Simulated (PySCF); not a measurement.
# K: basis, grid and Hamiltonian

Which parts of the numerical set-up matter for K? Each run edits the base script.

Program: PySCF 2.14.0. Level of theory: method and basis as typed in the scripts. These are calculated values, not measurements.

**1. The atom**

K: 1 atom, charge 0, spin multiplicity 2.

**2. Base script**

input.py reads:

```python
from pyscf import gto, scf

mol = gto.M(
    atom='K 0 0 0',
    basis='sto-3g',
    charge=0,
    spin=1,
    verbose=4,
)
mf = scf.UHF(mol)
mf.kernel()
mf.dip_moment()
print('orbital energies (hartree):', [e[max(0, n-3):n+3].round(4) for e, n in zip(mf.mo_energy, mol.nelec)])
```

Started as:

```bash
> OMP_NUM_THREADS=1 python input.py
```

The log of this run is left out.

In short: E(SCF) = -593.077769 Eh, 6 cycles, ⟨S²⟩ = 0.751.

**3. Def2-tzvp**

Variant 1 changes basis set: sto-3g → def2-tzvp.

input.py, as its differences from that of step 2:

```diff
@@ -4,3 +4,3 @@
     atom='K 0 0 0',
-    basis='sto-3g',
+    basis='def2-tzvp',
     charge=0,
```

Started as:

```bash
> OMP_NUM_THREADS=1 python input.py
```

Output:

```text
PySCF version 2.14.0

[INPUT] verbose = 4
[INPUT] num. atoms = 1
[INPUT] num. electrons = 19
[INPUT] charge = 0
[INPUT] spin (= nelec alpha-beta = 2S) = 1
[INPUT] symmetry False subgroup None
[INPUT] Mole.unit = angstrom
[INPUT] Symbol           X                Y                Z      unit          X                Y                Z       unit  Magmom
[INPUT]  1 K      0.000000000000   0.000000000000   0.000000000000 AA    0.000000000000   0.000000000000   0.000000000000 Bohr   0.0

nuclear repulsion = 0
number of shells = 13
number of NR pGTOs = 65
number of NR cGTOs = 33
basis = def2-tzvp
ecp = {}

******** <class 'pyscf.scf.uhf.UHF'> ********
method = UHF
initial guess = minao
damping factor = 0
level_shift factor = 0
DIIS = <class 'pyscf.scf.diis.CDIIS'>
diis_start_cycle = 1
diis_space = 8
diis_damp = 0
SCF conv_tol = 1e-09
SCF conv_tol_grad = None
SCF max_cycles = 50
direct_scf = True
direct_scf_tol = 1e-13
number electrons alpha = 10  beta = 9
Set gradient conv threshold to 3.16228e-05
init E= -599.083368648405
[... the frontier-level lines of each cycle are left out ...]

cycle= 1 E= -599.1520143625  delta_E= -0.0686  |g|= 0.0158  |ddm|= 0.603
cycle= 2 E= -599.152994642445  delta_E= -0.00098  |g|= 0.00691  |ddm|= 0.202
cycle= 3 E= -599.153265838402  delta_E= -0.000271  |g|= 0.00312  |ddm|= 0.12
cycle= 4 E= -599.153347830385  delta_E= -8.2e-05  |g|= 0.000579  |ddm|= 0.101
cycle= 5 E= -599.153350009713  delta_E= -2.18e-06  |g|= 1.96e-05  |ddm|= 0.0191
cycle= 6 E= -599.153350010539  delta_E= -8.26e-10  |g|= 8.95e-07  |ddm|= 0.000345
Extra cycle  E= -599.15335001054  delta_E= -6.82e-13  |g|= 2.15e-07  |ddm|= 1.32e-06
converged SCF energy = -599.15335001054  <S^2> = 0.75017693  2S+1 = 2.0001769
Dipole moment(X, Y, Z, Debye):  0.00000, -0.00000,  0.00000
orbital energies (hartree): [array([-0.9551, -0.9551, -0.1476,  0.0473,  0.0473,  0.0473]), array([-0.9534, -0.9534, -0.9534,  0.0114,  0.086 ,  0.086 ])]
```

Run time: 0.72 s. Hardware: 1 thread of Arm Neoverse V1, shared host.

Result: E(SCF) = -599.153350 Eh, 6 cycles, ⟨S²⟩ = 0.750.

**4. Lanl2dz (core potential on)**

Variant 2 changes basis set: sto-3g → lanl2dz; core potential: off → on. The core potential changes with it: totals don't compare.

input.py, as its differences from that of step 2:

```diff
@@ -4,3 +4,4 @@
     atom='K 0 0 0',
-    basis='sto-3g',
+    basis='lanl2dz',
+    ecp={'K': 'lanl2dz'},
     charge=0,
```

Started as:

```bash
> OMP_NUM_THREADS=1 python input.py
```

Output:

```text
[... 4 set-up lines left out, the same as in an earlier log ...]
[INPUT] num. electrons = 9
[... 8 set-up lines left out, the same as in an earlier log ...]
number of shells = 5
number of NR pGTOs = 20
number of NR cGTOs = 12
basis = lanl2dz
ecp = {'K': 'lanl2dz'}
[... 15 set-up lines left out, the same as in an earlier log ...]
number electrons alpha = 5  beta = 4
[... 1 set-up line left out, the same as in an earlier log ...]
init E= -28.4015202686826
[... the frontier-level lines of each cycle are left out ...]

cycle= 1 E= -27.8477343518308  delta_E= 0.554  |g|= 0.0735  |ddm|= 1.05
cycle= 2 E= -27.8520947155718  delta_E= -0.00436  |g|= 0.00861  |ddm|= 0.186
cycle= 3 E= -27.8521532417417  delta_E= -5.85e-05  |g|= 0.00022  |ddm|= 0.0206
cycle= 4 E= -27.852153280852  delta_E= -3.91e-08  |g|= 6.78e-06  |ddm|= 0.000544
cycle= 5 E= -27.8521532808988  delta_E= -4.67e-11  |g|= 4.89e-07  |ddm|= 2.75e-05
Extra cycle  E= -27.852153280899  delta_E= -2.42e-13  |g|= 8.72e-08  |ddm|= 1.04e-06
converged SCF energy = -27.852153280899  <S^2> = 0.75013468  2S+1 = 2.0001347
Dipole moment(X, Y, Z, Debye): -0.00000,  0.00000, -0.00000
orbital energies (hartree): [array([-0.9608, -0.9608, -0.1467,  0.0129,  0.0129,  0.0129]), array([-0.9585, -0.9585, -0.9585,  0.0236,  0.0292,  0.0292])]
```

Run time: 0.7 s. Hardware: 1 thread of Arm Neoverse V1, shared host.

Outcome: E(SCF) = -27.852153 Eh, 5 cycles, ⟨S²⟩ = 0.750.

**5. Def2-qzvp**

Variant 3 changes basis set: sto-3g → def2-qzvp.

input.py, as its differences from that of step 2:

```diff
@@ -4,3 +4,3 @@
     atom='K 0 0 0',
-    basis='sto-3g',
+    basis='def2-qzvp',
     charge=0,
```

Started as:

```bash
> OMP_NUM_THREADS=1 python input.py
```

Output:

```text
[... 13 set-up lines left out, the same as in an earlier log ...]
number of shells = 22
number of NR pGTOs = 105
number of NR cGTOs = 56
basis = def2-qzvp
[... 18 set-up lines left out, the same as in an earlier log ...]
init E= -599.052498215419
[... the frontier-level lines of each cycle are left out ...]

cycle= 1 E= -599.16324395118  delta_E= -0.111  |g|= 0.0353  |ddm|= 0.663
cycle= 2 E= -599.164250366744  delta_E= -0.00101  |g|= 0.00735  |ddm|= 0.249
cycle= 3 E= -599.164501548741  delta_E= -0.000251  |g|= 0.00338  |ddm|= 0.132
cycle= 4 E= -599.164584138596  delta_E= -8.26e-05  |g|= 0.00116  |ddm|= 0.0969
cycle= 5 E= -599.164594356402  delta_E= -1.02e-05  |g|= 9.53e-05  |ddm|= 0.0463
cycle= 6 E= -599.16459436929  delta_E= -1.29e-08  |g|= 7.31e-06  |ddm|= 0.0008
cycle= 7 E= -599.164594369458  delta_E= -1.67e-10  |g|= 1.27e-06  |ddm|= 0.000304
Extra cycle  E= -599.164594369463  delta_E= -5.46e-12  |g|= 4.3e-07  |ddm|= 4.53e-05
converged SCF energy = -599.164594369463  <S^2> = 0.75019799  2S+1 = 2.000198
Dipole moment(X, Y, Z, Debye):  0.00000, -0.00000, -0.00000
orbital energies (hartree): [array([-0.9551, -0.9551, -0.1476,  0.0133,  0.0133,  0.0133]), array([-0.9535, -0.9535, -0.9535,  0.0116,  0.0283,  0.0283])]
```

It took 0.93 s on 1 thread of Arm Neoverse V1, shared host; peak memory 0.11 GiB.

Result: E(SCF) = -599.164594 Eh, 7 cycles, ⟨S²⟩ = 0.750.

**6. Cartesian functions on**

Variant 4 changes Cartesian functions: off → on.

input.py, as its differences from that of step 2:

```diff
@@ -7,2 +7,3 @@
     spin=1,
+    cart=True,
     verbose=4,
```

Started as:

```bash
> OMP_NUM_THREADS=1 python input.py
```

Output:

```text
[... 9 set-up lines left out, the same as in an earlier log ...]
[INPUT] Cartesian GTO integrals (6d 10f)
[... 4 set-up lines left out, the same as in an earlier log ...]
number of shells = 7
number of NR pGTOs = 39
number of NR cGTOs = 13
basis = sto-3g
[... 18 set-up lines left out, the same as in an earlier log ...]
init E= -592.637573908228
[... the frontier-level lines of each cycle are left out ...]

cycle= 1 E= -593.076399542261  delta_E= -0.439  |g|= 0.0401  |ddm|= 1.18
cycle= 2 E= -593.077711344459  delta_E= -0.00131  |g|= 0.00702  |ddm|= 0.0668
cycle= 3 E= -593.077759385195  delta_E= -4.8e-05  |g|= 0.00264  |ddm|= 0.0107
cycle= 4 E= -593.077768892468  delta_E= -9.51e-06  |g|= 0.000236  |ddm|= 0.00682
cycle= 5 E= -593.077768957128  delta_E= -6.47e-08  |g|= 1.25e-05  |ddm|= 0.000582
cycle= 6 E= -593.077768957231  delta_E= -1.02e-10  |g|= 6.44e-08  |ddm|= 1.79e-05
Extra cycle  E= -593.077768957231  delta_E= -4.55e-13  |g|= 6.06e-09  |ddm|= 1e-07
converged SCF energy = -593.077768957231  <S^2> = 0.75104147  2S+1 = 2.0010412
Dipole moment(X, Y, Z, Debye): -0.00000,  0.00000,  0.00000
orbital energies (hartree): [array([-0.8565, -0.8565, -0.0724,  0.33  ,  0.33  ,  0.33  ]), array([-0.8499, -0.8499, -0.8499,  0.2001,  0.3894,  0.3894])]
```

Wall time 0.71 s (1 thread of Arm Neoverse V1, shared host).

Outcome: E(SCF) = -593.077769 Eh (no change), 6 cycles, ⟨S²⟩ = 0.751.

**7. Density fitting weigend**

Variant 5 changes density fitting: none → weigend.

input.py, as its differences from that of step 2:

```diff
@@ -10,2 +10,3 @@
 mf = scf.UHF(mol)
+mf = mf.density_fit(auxbasis='weigend')
 mf.kernel()
```

Started as:

```bash
> OMP_NUM_THREADS=1 python input.py
```

Output:

```text
[... 19 set-up lines left out, the same as in an earlier log ...]
******** <class 'pyscf.df.df_jk.DFUHF'> ********
method = DFUHF
[... 10 set-up lines left out, the same as in an earlier log ...]
direct_scf = False
[... 2 set-up lines left out, the same as in an earlier log ...]
******** <class 'pyscf.df.df.DF'> ********
auxbasis = weigend
init E= -587.556324130408
[... the frontier-level lines of each cycle are left out ...]

cycle= 1 E= -587.997236023556  delta_E= -0.441  |g|= 0.0334  |ddm|= 1.21
cycle= 2 E= -587.998133375324  delta_E= -0.000897  |g|= 0.00693  |ddm|= 0.0554
cycle= 3 E= -587.998178595374  delta_E= -4.52e-05  |g|= 0.00257  |ddm|= 0.0104
cycle= 4 E= -587.9981877341  delta_E= -9.14e-06  |g|= 0.000263  |ddm|= 0.00667
cycle= 5 E= -587.998187813769  delta_E= -7.97e-08  |g|= 1.5e-05  |ddm|= 0.000639
cycle= 6 E= -587.998187813918  delta_E= -1.49e-10  |g|= 8.96e-08  |ddm|= 2.21e-05
Extra cycle  E= -587.998187813918  delta_E= -5.68e-13  |g|= 1.13e-08  |ddm|= 1.24e-07
converged SCF energy = -587.998187813918  <S^2> = 0.7509214  2S+1 = 2.0009212
Dipole moment(X, Y, Z, Debye):  0.00000, -0.00000, -0.00000
orbital energies (hartree): [array([-0.8359, -0.8359, -0.0683,  0.3434,  0.3434,  0.3434]), array([-0.829 , -0.829 , -0.829 ,  0.2048,  0.3995,  0.3995])]
```

Run time: 0.66 s. Hardware: 1 thread of Arm Neoverse V1, shared host.

This run: E(SCF) = -587.998188 Eh, 6 cycles, ⟨S²⟩ = 0.751.

The weigend set is made for the Coulomb term alone, and here it fits exchange too. Fitting should move the energy by under a millihartree an atom: this set doesn't cover the cores, and the row isn't comparable.

**8. Cc-pvtz-dk (X2C on)**

Variant 6 changes basis set: sto-3g → cc-pvtz-dk; spin-free X2C: off → on.

input.py, as its differences from that of step 2:

```diff
@@ -4,3 +4,3 @@
     atom='K 0 0 0',
-    basis='sto-3g',
+    basis='cc-pvtz-dk',
     charge=0,
@@ -10,2 +10,3 @@
 mf = scf.UHF(mol)
+mf = mf.sfx2c1e()
 mf.kernel()
```

Started as:

```bash
> OMP_NUM_THREADS=1 python input.py
```

Output:

```text
[... 13 set-up lines left out, the same as in an earlier log ...]
number of shells = 11
number of NR pGTOs = 148
number of NR cGTOs = 43
basis = cc-pvtz-dk
[... 2 set-up lines left out, the same as in an earlier log ...]
******** <class 'pyscf.x2c.sfx2c1e.sfX2C1eUHF'> ********
method = sfX2C1eUHF
[... 14 set-up lines left out, the same as in an earlier log ...]
******** <class 'pyscf.x2c.sfx2c1e.SpinFreeX2CHelper'> ********
approx = 1e
xuncontract = 1
[... 1 set-up line left out, the same as in an earlier log ...]
init E= -601.413793777125
[... the frontier-level lines of each cycle are left out ...]

cycle= 1 E= -601.456840782839  delta_E= -0.043  |g|= 0.0136  |ddm|= 0.852
cycle= 2 E= -601.457860636021  delta_E= -0.00102  |g|= 0.00654  |ddm|= 0.297
cycle= 3 E= -601.458217721996  delta_E= -0.000357  |g|= 0.00172  |ddm|= 0.247
cycle= 4 E= -601.458244638397  delta_E= -2.69e-05  |g|= 0.000152  |ddm|= 0.0871
cycle= 5 E= -601.458244781825  delta_E= -1.43e-07  |g|= 2.42e-05  |ddm|= 0.00601
cycle= 6 E= -601.458244783858  delta_E= -2.03e-09  |g|= 5.49e-07  |ddm|= 0.000738
cycle= 7 E= -601.458244783859  delta_E= -5.68e-13  |g|= 2.25e-08  |ddm|= 6.29e-06
Extra cycle  E= -601.458244783858  delta_E= 1.14e-13  |g|= 3.02e-09  |ddm|= 2.74e-07
converged SCF energy = -601.458244783858  <S^2> = 0.75019765  2S+1 = 2.0001976
Dipole moment(X, Y, Z, Debye): -0.00000,  0.00000, -0.00000
orbital energies (hartree): [array([-0.954 , -0.954 , -0.1482,  0.0109,  0.0109,  0.0109]), array([-0.9523, -0.9523, -0.9523,  0.0093,  0.0218,  0.0218])]
```

Wall time 1.6 s (1 thread of Arm Neoverse V1, shared host).

This run: E(SCF) = -601.458245 Eh, 7 cycles, ⟨S²⟩ = 0.750.

**9. Comparison**

```csv
run,E(SCF) (hartree),from base (eV),cycles,"gap, α spin (eV)",functions
base,-593.077769,0,6,10.95,13
def2-tzvp,-599.153350,-165.3250,6,5.30,33
lanl2dz (core potential on),-27.852153,not comparable,5,4.34,12
def2-qzvp,-599.164594,-165.6310,7,4.38,56
Cartesian functions on,-593.077769,0.0000,6,10.95,13
density fitting weigend,-587.998188,+138.2224,6,11.20,13
cc-pvtz-dk (X2C on),-601.458245,not comparable,7,4.33,43
```

Wall time on 1 thread of Arm Neoverse V1, shared host, start-up included: base 0.69 s; def2-tzvp 0.72 s; lanl2dz (core potential on) 0.7 s; def2-qzvp 0.93 s; Cartesian functions on 0.71 s; density fitting weigend 0.66 s; cc-pvtz-dk (X2C on) 1.6 s.

The SCF energy stays the same, to the digits that matter, with Cartesian functions on. The basis has no d shells, so the Cartesian switch can't act. The largest comparable shift of the SCF energy, -165.631 eV, comes with the run “def2-qzvp”. def2-tzvp (33 functions) gives an energy 165.32 eV lower than sto-3g (13). def2-qzvp (56 functions) gives an energy 165.63 eV lower than sto-3g (13).
